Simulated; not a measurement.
# ZrGe3O8: the cell at several levels of theory, part 2 of 3

The system is ZrGe3O8 in the rutile host structure, a generated structure that needn't be the ground state.

Plane waves.

## (3) r2SCAN: cell and atoms

It starts from the cell of step 2.

input.yaml

```yaml
crystal:
  lattice:
    - [3.2129322691, -3.2845254069, 0.0]
    - [3.2129322691, 3.2845254069, 0.0]
    - [0.0, 0.0, 6.0318716616]
  atoms:
    - { symbol: Ge, position: [0.5, 0.5, 0.2579611784] }
    - { symbol: Zr, position: [0.0, 0.0, 0.0] }
    - { symbol: O, position: [0.2004441055, 0.2004441055, 0.2678394173] }
    - { symbol: O, position: [0.7995558945, 0.7995558945, 0.2678394173] }
    - { symbol: O, position: [0.6806619149, 0.3193380851, 0.0] }
    - { symbol: O, position: [0.3193380851, 0.6806619149, 0.0] }
    - { symbol: Ge, position: [0.5, 0.5, 0.7420388216] }
    - { symbol: Ge, position: [0.0, 0.0, 0.5] }
    - { symbol: O, position: [0.2004441055, 0.2004441055, 0.7321605827] }
    - { symbol: O, position: [0.7995558945, 0.7995558945, 0.7321605827] }
    - { symbol: O, position: [0.6945986285, 0.3054013715, 0.5] }
    - { symbol: O, position: [0.3054013715, 0.6945986285, 0.5] }
kpoints:
  mp_grid: { grid: [6, 6, 4] }
hamiltonian:
  xc: r2scan
scf:
  occupations: { method: fermi_dirac, width: 0.02 }
relax:
  f_tol: 0.005
  cell: {}
output:
  write_density: true
  write_potential: true
  elf: true
  volumetric_format: npy
```

What it wrote:

```text
Engine: dft, x86_64-unknown-linux-gnu
Pseudopotentials: kind: paw
Pseudopotential: Ge, paw, valence charge 14, recommended cutoff 500 eV (meta_gga), Ge.paw
Pseudopotential: Zr, paw, valence charge 12, recommended cutoff 500 eV (meta_gga), Zr.paw
Pseudopotential: O, paw, valence charge 6, recommended cutoff 500 eV (meta_gga), O.paw
Functional definition: r2SCAN
  parameter k0 = 0.174
  parameter k1 = 0.065
  parameter a1 = 4.9479
  exchange = r2scan_x(k0 = k0, k1 = k1, a1 = a1)
  correlation = r2scan_c
Crystal: 12 atoms, lattice volume = 127.308 Å³
Basis set: ecut = 500 eV, 3221 PW (Γ), exchange–correlation on 144×144×180 points (64 copies of the dense FFT grid, shifted against one another)
Bands: 63, of which v1, the nominal top of the filled ones, is band 51 counted from 1 (50 counted from 0)
Symmetry: 8 space group operations
Space group: Cmmm (ITA 65), of the structure as read, at distance tolerance 5.0e-5 Å
k-points: 39 of 144
Non-local potential: Ge, projectors of the file, l = 0: 2, l = 1: 2, l = 2: 3, l = 3: 1
Non-local potential: Zr, projectors of the file, l = 0: 3, l = 1: 2, l = 2: 2, l = 3: 2
Non-local potential: O, projectors of the file, l = 0: 2, l = 1: 2, l = 2: 1
PAW form: soft (Blöchl's): semilocal exchange-correlation on the pseudo side does not see the compensation charge
PAW frozen core: Ge, regenerated for the run's functional (the file was generated under x = pbe(κ = 0.804, μ = 0.2195149727645171), c = pbe(β = 0.06672455060314922))
PAW frozen core: Zr, regenerated for the run's functional (the file was generated under x = pbe(κ = 0.804, μ = 0.2195149727645171), c = pbe(β = 0.06672455060314922))
PAW frozen core: O, regenerated for the run's functional (the file was generated under x = pbe(κ = 0.804, μ = 0.2195149727645171), c = pbe(β = 0.06672455060314922))
PAW one-centre angular grid: Ge, 590 points (default); XC on 160 Gauss nodes
PAW one-centre angular grid: Zr, 590 points (default); XC on 160 Gauss nodes
PAW one-centre angular grid: O, 302 points (default); XC on 160 Gauss nodes
Initial density: superposition of atomic densities (neutral atoms: chi_scale 0, normalization atom), corrected by the library's trained network
Initial wavefunctions: pseudopotential atomic-orbital guess
Functional: x = r2scan, c = r2scan; τ floored in thin density (d = 2e-4 eV/Å³)
SCF iter   1: F=—  HF=-21657.613466 eV  |F-HF|=—  |Δ(HF+E_count)|=         —  Δρ=1.33e-2  dr2=2.07e-1  dr2_τ=6.08e-1  ethr=1.77e-3  ⟨swp⟩=6.1  Hψ=9067  notcnv=0  defer=9
preconditioner: auto → Resta (q_TF=auto, 2.629 Å⁻¹)  ε∞=3.4  [insulator: Δε(μ)=2.277 eV  Ē_g=21.200 eV  σ=0.020 eV  W_gap=1.00  n_scr=36 (ndim 8)  ℏωp=32.9 eV  f_vac=0.020  D(μ)=0.00/eV (n_scr^D=0)  ε∞_Penn≈3.4]
SCF iter   2: F=—  HF=-21657.811870 eV  |F-HF|=—  |Δ(HF+E_count)|=   1.98e-1  Δρ=6.90e-3  dr2=3.37e-2  dr2_τ=5.04e-3  ethr=2.03e-4  ⟨swp⟩=2.7  Hψ=4347  notcnv=0  defer=234
SCF iter   3: F=—  HF=-21657.811479 eV  |F-HF|=—  |Δ(HF+E_count)|=   3.91e-4  Δρ=2.43e-3  dr2=4.03e-3  dr2_τ=4.59e-4  ethr=3.30e-5  ⟨swp⟩=2.1  Hψ=4449  notcnv=0  defer=234
SCF iter   4: F=—  HF=-21657.811790 eV  |F-HF|=—  |Δ(HF+E_count)|=   3.11e-4  Δρ=8.70e-4  dr2=7.80e-4  dr2_τ=1.52e-4  ethr=3.95e-6  ⟨swp⟩=2.0  Hψ=3592  notcnv=0  defer=234
SCF iter   5: F=—  HF=-21657.811761 eV  |F-HF|=—  |Δ(HF+E_count)|=   2.89e-5  Δρ=1.77e-4  dr2=2.96e-5  dr2_τ=5.24e-6  ethr=7.65e-7  ⟨swp⟩=2.0  Hψ=3406  notcnv=0  defer=234
SCF iter   6: F=—  HF=-21657.811780 eV  |F-HF|=—  |Δ(HF+E_count)|=   1.86e-5  Δρ=5.07e-5  dr2=2.65e-6  dr2_τ=3.28e-7  ethr=2.90e-8  ⟨swp⟩=2.0  Hψ=4140  notcnv=0  defer=234
SCF iter   7: F=—  HF=-21657.811780 eV  |F-HF|=—  |Δ(HF+E_count)|=   8.90e-7  Δρ=2.76e-5  dr2=7.68e-7  dr2_τ=1.15e-7  ethr=2.60e-9  ⟨swp⟩=2.0  Hψ=4195  notcnv=0  defer=234
SCF iter   8: F=-21657.811780 eV  HF=-21657.811780 eV  |F-HF|=8.35e-9  |Δ(HF+E_count)|=   1.48e-7  Δρ=6.23e-6  dr2=3.60e-8  dr2_τ=4.98e-9  ethr=9.80e-11  ⟨swp⟩=7.6  Hψ=18885  notcnv=0
SCF 1 converged in 8 iterations: F = -21657.811780 eV  dr2 = 3.60e-8
relax step   1: F+E_penalty+E_count = -21657.81178033 eV  Δ(F+E_penalty+E_count) = +0.000e0 eV  max|allowed force component| = 3.056e-1 eV/Å  Δτ_max = 0.0000 Å  P = -8.346 GPa  Ω = 127.308 Å³  (8 SCF iters, dr2 threshold 1.00e-7 eV, accepted)
[... from here on, the SCF cycles and remarks between the steps are left out ...]
relax step   2: F+E_penalty+E_count = -21657.93335793 eV  Δ(F+E_penalty+E_count) = -1.216e-1 eV  max|allowed force component| = 2.134e-1 eV/Å  Δτ_max = 0.0046 Å  P = -2.716 GPa  Ω = 124.026 Å³  energy of the carried Pulay correction = +2.492e-3 eV  (6 SCF iters, dr2 threshold 1.20e-6 eV, accepted)
relax step   3: F+E_penalty+E_count = -21657.95520800 eV  Δ(F+E_penalty+E_count) = -2.185e-2 eV  max|allowed force component| = 7.779e-2 eV/Å  Δτ_max = 0.0111 Å  P = +0.261 GPa  Ω = 122.330 Å³  energy of the carried Pulay correction = +3.805e-3 eV  (6 SCF iters, dr2 threshold 1.20e-6 eV, accepted)
relax step   4: F+E_penalty+E_count = -21657.95569520 eV  Δ(F+E_penalty+E_count) = -4.872e-4 eV  max|allowed force component| = 2.211e-2 eV/Å  Δτ_max = 0.0018 Å  P = +0.069 GPa  Ω = 122.411 Å³  energy of the carried Pulay correction = +3.741e-3 eV  (4 SCF iters, dr2 threshold 9.90e-7 eV, accepted)
relax step   5: F+E_penalty+E_count = -21657.95583806 eV  Δ(F+E_penalty+E_count) = -1.429e-4 eV  max|allowed force component| = 7.238e-3 eV/Å  Δτ_max = 0.0016 Å  P = +0.012 GPa  Ω = 122.399 Å³  energy of the carried Pulay correction = +3.751e-3 eV  (4 SCF iters, dr2 threshold 1.57e-7 eV, accepted)
relax step   6: F+E_penalty+E_count = -21657.95584060 eV  Δ(F+E_penalty+E_count) = -2.539e-6 eV  max|allowed force component| = 3.113e-3 eV/Å  Δτ_max = 0.0002 Å  P = +0.004 GPa  Ω = 122.403 Å³  energy of the carried Pulay correction = +3.748e-3 eV  (5 SCF iters, dr2 threshold 3.27e-9 eV, accepted)
relax step   7: F+E_penalty+E_count = -21657.95182364 eV  Δ(F+E_penalty+E_count) = +4.017e-3 eV  max|allowed force component| = 3.115e-3 eV/Å  Δτ_max = 0.0000 Å  P = +0.023 GPa  Ω = 122.403 Å³  stress off target by 2.74e-2 GPa  SCF on the basis re-selected at this cell (its energy is not comparable with the rows above)  (6 SCF iters)
basis re-selected at this cell: Δ(F+E_penalty+E_count) = +4.017e-3 eV, ΔP = +0.019 GPa vs the last step (what re-selecting the basis moved, of the pressure what is left beyond the Pulay correction that the steps carried, after the strain that the cell walked since its last selection, with what the two solves' SCF thresholds leave and, on support functions, any second-order correction that the steps lacked; it is no measure of the basis error at this ecutwfc). This SCF's stress stands 2.74e-2 GPa from its target on what of the cell is left free (relax.cell.stress_tol is 5.00e-2 GPa) and its largest allowed force component is 3.12e-3 eV/Å (relax.f_tol is 5.00e-3 eV/Å): within both
SCF converged after 6 iterations
Free energy (F): -21657.951824 eV
Harris-Foulkes:  -21657.951824 eV  (|F-HF|=0.00e0)
Internal energy: -21657.951824 eV  (E = F + TS)
E sigma→0 (E₀):  -21657.951824 eV
Fermi energy:    10.930317 eV
--- Per-component energies (eV) ---
  E_band       = -498.604232
  E_kinetic    = 2093.188661
  E_local      = -9879.316456  (includes V_loc(G=0)·N_el)
  E_nonlocal   = 1738.160757
  E_hartree    = 4064.185247
  E_xc         = -950.576676
  E_vxc        = -1260.403414  (∫ρ·V_xc dr)
  E_paw        = -10379.182377  (= ΣΔE_a)
  E_vpaw       = -1395.759991  (= ΣTr[D̂ρ^β])
  E_aug_tail   = 0.008310  (compensation charges beyond the density's cutoff)
  E_vtau       = 77.147350  (kinetic-family band-sum trace: ∫τ·v_τ [+ j·A + Jᵃ·Aᵃ] dr)
  E_ewald      = -8340.741723
  E_core_change = -3.677566  (= ΣΔE_core)
  E_smearing   = -0.000000  (= −TS)
  E_closure    = -0.000000  (closes the sum)
  Σ components = -21657.951824   (vs F -21657.951824, Δ=0.00e0)
--- Forces (eV/Å), atoms counted from 1 ---
  atom   1  Ge     0.00000000     0.00000000    -0.00311526
  atom   2  Zr     0.00000000     0.00000000     0.00000000
  atom   3  O      0.00040020     0.00000000     0.00235033
  atom   4  O     -0.00040020     0.00000000     0.00235033
  atom   5  O      0.00000000     0.00066502     0.00000000
  atom   6  O      0.00000000    -0.00066502     0.00000000
  atom   7  Ge     0.00000000     0.00000000     0.00311526
  atom   8  Ge     0.00000000     0.00000000     0.00000000
  atom   9  O      0.00040020     0.00000000    -0.00235033
  atom  10  O     -0.00040020     0.00000000    -0.00235033
  atom  11  O      0.00000000     0.00046044     0.00000000
  atom  12  O      0.00000000    -0.00046044     0.00000000
  max |Σ_I F_I| component: 8.67e-19 eV/Å
--- Stress (GPa, compression-positive) ---
        0.016965       0.000000       0.000000
        0.000000       0.026114       0.000000
        0.000000       0.000000       0.027392
  P = ⅓ Tr σ = 0.0235 GPa (0.235 kbar)
--- Band table (eV; the first three rows and the last of 39) ---
  k-point 0: bands = ["-39.7194", "-17.6067", "-17.3306", "-17.2377", "-15.4424", "-15.3939", "-15.3429", "-15.2410", "-15.2172", "-15.1238", "-15.1030", "-15.0944", "-15.0650", "-15.0577", "-15.0196", "-15.0158", "-15.0146", "-14.9849", "-14.9744", "-11.4629", "-9.6809", "-8.9123", "-8.8655", "-8.7471", "-8.6539", "-8.2076", "-7.5648", "-0.4329", "0.7409", "3.4938", "3.9109", "4.2180", "4.4764", "4.9547", "4.9606", "4.9851", "5.0886", "5.8208", "5.8320", "5.9982", "6.6442", "7.1726", "7.2460", "7.2908", "7.6978", "7.9502", "8.2530", "8.2695", "8.8711", "9.0195", "9.6017", "12.2588", "13.2529", "15.2800", "15.2905", "16.1836", "16.6804", "17.6387", "18.5686", "19.3726", "19.7405", "20.4925", "20.8183"]
[... 3 lines left out ...]
--- Relaxed structure (6 steps of the walk, 6 accepted, 1 SCFs on fresh bases) ---
  F+E_penalty+E_count = -21657.95182364 eV   max|allowed force component| = 3.115e-3 eV/Å   (the final SCF, on the basis selected at the relaxed cell)
  cell:  # Å, volume = 122.4025 Å³
    - [3.1630149952089646, -3.2405289684923893, 0.0]
    - [3.1630149952089646, 3.2405289684923893, 0.0]
    - [0.0, 0.0, 5.970946998105941]
  atoms:
    - { symbol: Ge, position: [0.5000000000000001, 0.5000000000000001, 0.25867221259057294] }
    - { symbol: Zr, position: [-1.6627290984619095e-20, 5.3789765511788374e-21, -4.7183210493233836e-20] }
    - { symbol: O, position: [0.2019035046998567, 0.2019035046998567, 0.2698555337125616] }
    - { symbol: O, position: [0.7980964953001434, 0.7980964953001434, 0.2698555337125616] }
    - { symbol: O, position: [0.67975914347944, 0.3202408565205602, -4.7183210493233836e-20] }
    - { symbol: O, position: [0.3202408565205602, 0.67975914347944, -4.7183210493233836e-20] }
    - { symbol: Ge, position: [0.5000000000000001, 0.5000000000000001, 0.741327787409427] }
    - { symbol: Ge, position: [-1.6627290984619095e-20, 5.3789765511788374e-21, 0.5] }
    - { symbol: O, position: [0.2019035046998567, 0.2019035046998567, 0.7301444662874383] }
    - { symbol: O, position: [0.7980964953001434, 0.7980964953001434, 0.7301444662874383] }
    - { symbol: O, position: [0.6957388201457049, 0.30426117985429535, 0.5] }
    - { symbol: O, position: [0.30426117985429535, 0.6957388201457049, 0.5] }
```

Wall time 20 s (1 × NVIDIA H100 80GB HBM3 with 2 threads of AMD EPYC 7R13 (Zen 3), shared host); peak host memory 1.3 GiB.

The steps:

```
step  energy change (meV/atom)  largest force (eV/Å)  pressure (GPa)  volume (Å³/atom)
   1                       0.0                0.3056           -8.35            10.609
   2                     -10.1                0.2134           -2.72            10.335
   3                     -12.0                0.0778            0.26            10.194
   4                     -12.0                0.0221            0.07            10.201
   5                     -12.0                0.0072            0.01            10.200
   6                     -12.0                0.0031            0.00            10.200
   7                     -11.7                0.0031            0.02            10.200
```

Step 7 solves the same cell on a plane-wave basis chosen anew, so the energy can jump there without a move.

The table lists every geometry solved, with passes on a fresh basis, whose energies don't compare exactly with the rows above.

|  | before | after | change |
| --- | --- | --- | --- |
| a (Å) | 6.426 | 6.326 | -1.55 % |
| b (Å) | 6.569 | 6.481 | -1.34 % |
| c (Å) | 6.032 | 5.971 | -1.01 % |
| volume (Å³/atom) | 10.609 | 10.200 | -3.85 % |
| shortest distance (Å) | 1.903 | 1.876 | -1.40 % |
| space group | Cmmm | Cmmm | same |

Axes a, b and c in the maps are those of this run's conventional cell (a, b, c = 6.326, 6.481, 5.971 Å).

Density in a lattice plane of the grid's cell (edges 6.33 and 5.97 Å, at 0.000 of the third edge), which holds Ge and Zr and O.

Values in e/Å³, 12 rows by 12 columns:
```
 3.62  2.08  0.40  0.19  0.12  0.23  0.39  0.23  0.12  0.19  0.40  2.08
 0.52  0.66  1.66  1.25  0.40  0.79  3.07  0.79  0.40  1.25  1.66  0.66
 0.24  1.04  6.01  5.06  0.98  4.47 48.39  4.47  0.98  5.06  6.01  1.04
 0.40  0.91  3.79  3.25  0.68  1.27  6.77  1.27  0.68  3.25  3.79  0.91
 6.10  1.29  0.70  0.46  0.19  0.25  0.43  0.25  0.19  0.46  0.70  1.29
57.47  5.01  0.29  0.11  0.08  0.16  0.23  0.16  0.08  0.11  0.29  5.01
 6.10  1.29  0.70  0.46  0.19  0.25  0.43  0.25  0.19  0.46  0.70  1.29
 0.40  0.91  3.79  3.25  0.68  1.27  6.77  1.27  0.68  3.25  3.79  0.91
 0.24  1.04  6.01  5.06  0.98  4.47 48.39  4.47  0.98  5.06  6.01  1.04
 0.52  0.66  1.66  1.25  0.40  0.79  3.07  0.79  0.40  1.25  1.66  0.66
 3.62  2.08  0.40  0.19  0.12  0.23  0.39  0.23  0.12  0.19  0.40  2.08
 2.55  3.46  0.38  0.06  0.07  0.18  0.22  0.18  0.07  0.06  0.38  3.46
```
Columns run along the first of these edges and rows up along the second, over one cell in 12 and 12 even steps from the bottom left corner. Atoms in the plane (fractional): Ge at (0.50, 0.26), Zr at (0.00, 0.00), O at (0.20, 0.27), O at (0.80, 0.27), Ge at (0.50, 0.74), Ge at (0.00, 0.50), O at (0.20, 0.73), O at (0.80, 0.73).

ELF in the same plane.

Ten even steps from ' ' (0.00) to '@' (0.83):
```
**%%@@**......      ..........      ......**@@%%
@@%%**--==****--......::::::......--****==--**%%
::..--##@@@@@@##==::::......::::==##@@@@@@##--..
  ::##@@%%##%%@@**--..      ..--**@@%%##%%@@##::
..--%%@@++--##@@##--..      ..--##@@##--++@@%%--
..--##@@@@%%@@@@**::::      ::::**@@@@%%@@@@##--
..::==##@@@@%%**--....::::::....--**%%@@@@##==::
    ::--====--..    ..........    ..--====--::  
    ..::....            ..            ....::..  
    ::--====--..    ..........    ..--====--::  
..::==##@@@@%%**--....::::::....--**%%@@@@##==::
..--##@@@@%%@@@@**::::      ::::**@@@@%%@@@@##--
..--%%@@++--##@@##--..      ..--##@@##--++@@%%--
  ::##@@%%##%%@@**--..      ..--**@@%%##%%@@##::
::..--##@@@@@@##==::::......::::==##@@@@@@##--..
@@%%**--==****--......::::::......--****==--**%%
**%%@@**......      ..........      ......**@@%%
  ==@@@@::                              ::@@@@==
```
Columns run along the first of these edges and rows up along the second, over one cell in 24 and 18 even steps from the bottom left corner. Atoms in the plane (fractional): Ge at (0.50, 0.26), Zr at (0.00, 0.00), O at (0.20, 0.27), O at (0.80, 0.27), Ge at (0.50, 0.74), Ge at (0.00, 0.50), O at (0.20, 0.73), O at (0.80, 0.73).

Both are smooth fields of the valence electrons: close to the nuclei they are not physical.

Maxima of ELF outside the ion cores: 0.87 beside O, off the lines to its neighbours, 0.6 Å from O; 0.84 in the shell around O, 0.7 Å from O; 0.82 on the O–Ge line, 0.6 Å from O.

(Part 2 of 3 ends here.)
